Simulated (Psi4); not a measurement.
**AlBrCl (SMILES [Cl][Al][Br]) at UPBE/cc-pV5Z (density fitting, sweep point 4)**

What is the vertical ionisation energy of AlBrCl at UPBE/cc-pV5Z (density fitting, sweep point 4)? 

The calculation is run with Psi4 1.11.

## Step 1: The molecule

AlBrCl has 3 atoms, charge 0, and is taken as a doublet. SMILES: `[Cl][Al][Br]`. The shape is that of a PBE0-D4/def2-TZVP optimisation.

Bond lengths: Cl1–Al2 2.102 Å, Al2–Br3 2.266 Å. Angles: Cl1–Al2–Br3 118.9°.

## Step 2: The energy at UPBE/cc-pV5Z (density fitting, sweep point 4)

calc.in reads:

```
memory 1600 mb

molecule molecule1 {
  0 2
  Cl     0.439900     1.761100     0.423900
  Al    -0.648100     0.131300    -0.337700
  Br     0.197100    -1.957200    -0.099400
  symmetry c1
}

set globals {
  reference uks
  puream true
  scf_type df
  dft_radial_points 99
  dft_spherical_points 590
  maxiter 150
}

energy("pbe/cc-pV5Z")
print_variables()
```

On the command line:

```sh
$ psi4 -i calc.in -o calc.out -n 1
```

calc.out (excerpt; [...] marks lines left out):

```text
[...]
  Running in c1 symmetry.
[...]
  Nuclear repulsion =  245.578057614561999
[...]
  Multiplicity = 2
[...]
  Nalpha       = 33
  Nbeta        = 32
[...]
    Number of basis functions: 294
[...]
   @DF-UKS iter   1: -3275.64557036343103   -1.02083e+00   8.43318e-03 ADIIS/DIIS
[...]
   @DF-UKS iter  10: -3276.27202926065411   -9.48576e-08   3.88942e-07 DIIS
[...]
   @S^2 Observed:                7.520173032E-01
[...]
    Orbital Energies [Eh]
    ---------------------
    Alpha Occupied:
       1A   -480.989281     2A   -100.659441     3A    -61.791900
       4A    -55.704588     5A    -55.702927     6A    -55.702609
       7A    -55.437614     8A     -9.179435     9A     -8.409666
      10A     -6.999274    11A     -6.995224    12A     -6.994555
      13A     -6.281921    14A     -6.277164    15A     -6.276247
      16A     -3.994608    17A     -2.599726    18A     -2.596458
      19A     -2.594412    20A     -2.484728    21A     -2.483482
      22A     -2.482837    23A     -2.479166    24A     -2.479132
      25A     -0.751543    26A     -0.713203    27A     -0.400680
      28A     -0.342153    29A     -0.310846    30A     -0.310173
      31A     -0.285101    32A     -0.279313    33A     -0.206652
[...]
  @DF-UKS Final Energy: -3276.27202926065411
   => Energetics <=
    Nuclear Repulsion Energy =            245.5780576145619989
    One-Electron Energy =               -5045.0996063866286931
    Two-Electron Energy =                1660.8066845354887846
    DFT Exchange-Correlation Energy =    -137.5571650240759425
    Empirical Dispersion Energy =           0.0000000000000000
    VV10 Nonlocal Energy =                  0.0000000000000000
    Total Energy =                      -3276.2720292606541079
[...]
 Multipole Moments:
 ------------------------------------------------------------------------------------
     Multipole            Electronic (a.u.)      Nuclear  (a.u.)        Total (a.u.)
 ------------------------------------------------------------------------------------
 L = 1.  Multiply by 2.5417464519 to convert [e a0] to [Debye]
 Dipole X            :         -0.3789607           -0.1342172           -0.5131779
 Dipole Y            :         -8.2411347            8.2814598            0.0403251
 Dipole Z            :         -0.0000000           -0.0000000           -0.0000000
 Magnitude           :                                                    0.5147598
[...]
```

Run time: 47 s. Hardware: 1 thread of Intel Xeon Platinum 8488C (Sapphire Rapids), shared host; peak memory 2.1 GiB.

## Step 3: The singlet cation at the same level

job.in reads:

```
memory 1.6 GB

molecule {
  1 1
  Cl     0.439900     1.761100     0.423900
  Al    -0.648100     0.131300    -0.337700
  Br     0.197100    -1.957200    -0.099400
  units angstrom
  symmetry c1
}

set {
  puream               true
  scf_type             df
  dft_radial_points    99
  dft_spherical_points 590
}

e_tot, wfn = energy("pbe/cc-pV5Z", return_wfn=True)
print_variables()
```

On the command line:

```sh
$ psi4 -i job.in -o job.out -n 1
```

job.out (excerpt; [...] marks lines left out):

```text
[...]
  Running in c1 symmetry.
[...]
  Nuclear repulsion =  245.578057614561999
[...]
  Multiplicity = 1
[...]
  Nalpha       = 32
  Nbeta        = 32
[...]
    Number of basis functions: 294
[...]
   @DF-RKS iter   1: -3275.36769518239998   -7.42955e-01   8.32222e-03 ADIIS/DIIS
[...]
   @DF-RKS iter  10: -3275.95803325111820   -2.03712e-07   6.30314e-07 DIIS
[...]
    Orbital Energies [Eh]
    ---------------------
    Doubly Occupied:
       1A   -481.215061     2A   -100.884092     3A    -62.016481
       4A    -55.930387     5A    -55.927012     6A    -55.926796
       7A    -55.719819     8A     -9.401375     9A     -8.633238
      10A     -7.223243    11A     -7.216267    12A     -7.215849
      13A     -6.508659    14A     -6.498876    15A     -6.498329
      16A     -4.271599    17A     -2.876248    18A     -2.875264
      19A     -2.869187    20A     -2.710236    21A     -2.707759
      22A     -2.707428    23A     -2.700160    24A     -2.700146
      25A     -0.962235    26A     -0.925806    27A     -0.615563
      28A     -0.554936    29A     -0.514795    30A     -0.514053
      31A     -0.488170    32A     -0.482929
[...]
  @DF-RKS Final Energy: -3275.95803325111820
   => Energetics <=
    Nuclear Repulsion Energy =            245.5780576145619989
    One-Electron Energy =               -5030.2148273619432075
    Two-Electron Energy =                1645.9415351055993142
    DFT Exchange-Correlation Energy =    -137.2627986093359880
    Empirical Dispersion Energy =           0.0000000000000000
    VV10 Nonlocal Energy =                  0.0000000000000000
    Total Energy =                      -3275.9580332511181950
[...]
 Multipole Moments:
 ------------------------------------------------------------------------------------
     Multipole            Electronic (a.u.)      Nuclear  (a.u.)        Total (a.u.)
 ------------------------------------------------------------------------------------
 L = 1.  Multiply by 2.5417464519 to convert [e a0] to [Debye]
 Dipole X            :         -1.5334831           -0.1342172           -1.6677004
 Dipole Y            :         -7.1657709            8.2814598            1.1156890
 Dipole Z            :         -0.0000000           -0.0000000           -0.0000000
 Magnitude           :                                                    2.0064861
[...]
```

Run time: 35 s. Hardware: 1 thread of Intel Xeon Platinum 8488C (Sapphire Rapids), shared host; peak memory 2.1 GiB.

## Step 4: What came out

At UPBE/cc-pV5Z (density fitting, sweep point 4):

| quantity | value |
| --- | --- |
| doublet AlBrCl: total energy | -3276.27203 Eh |
| doublet AlBrCl: dipole moment | 1.31 D |
| doublet AlBrCl: HOMO energy (highest over α and β) | -5.62 eV |
| doublet AlBrCl: LUMO energy (lowest over α and β) | -4.17 eV |
| doublet AlBrCl: ⟨S²⟩ | 0.752 |
| singlet cation: total energy | -3275.95803 Eh |
| singlet cation: HOMO energy | -13.14 eV |
| singlet cation: LUMO energy | -11.27 eV |
| singlet cation: HOMO–LUMO gap | 1.87 eV |
| vertical ionisation energy (to the singlet cation) | 8.544 eV |

Removing an electron at fixed nuclei costs 8.54 eV (197 kcal/mol). Only the singlet of the ionised species was computed; a triplet could lie lower.
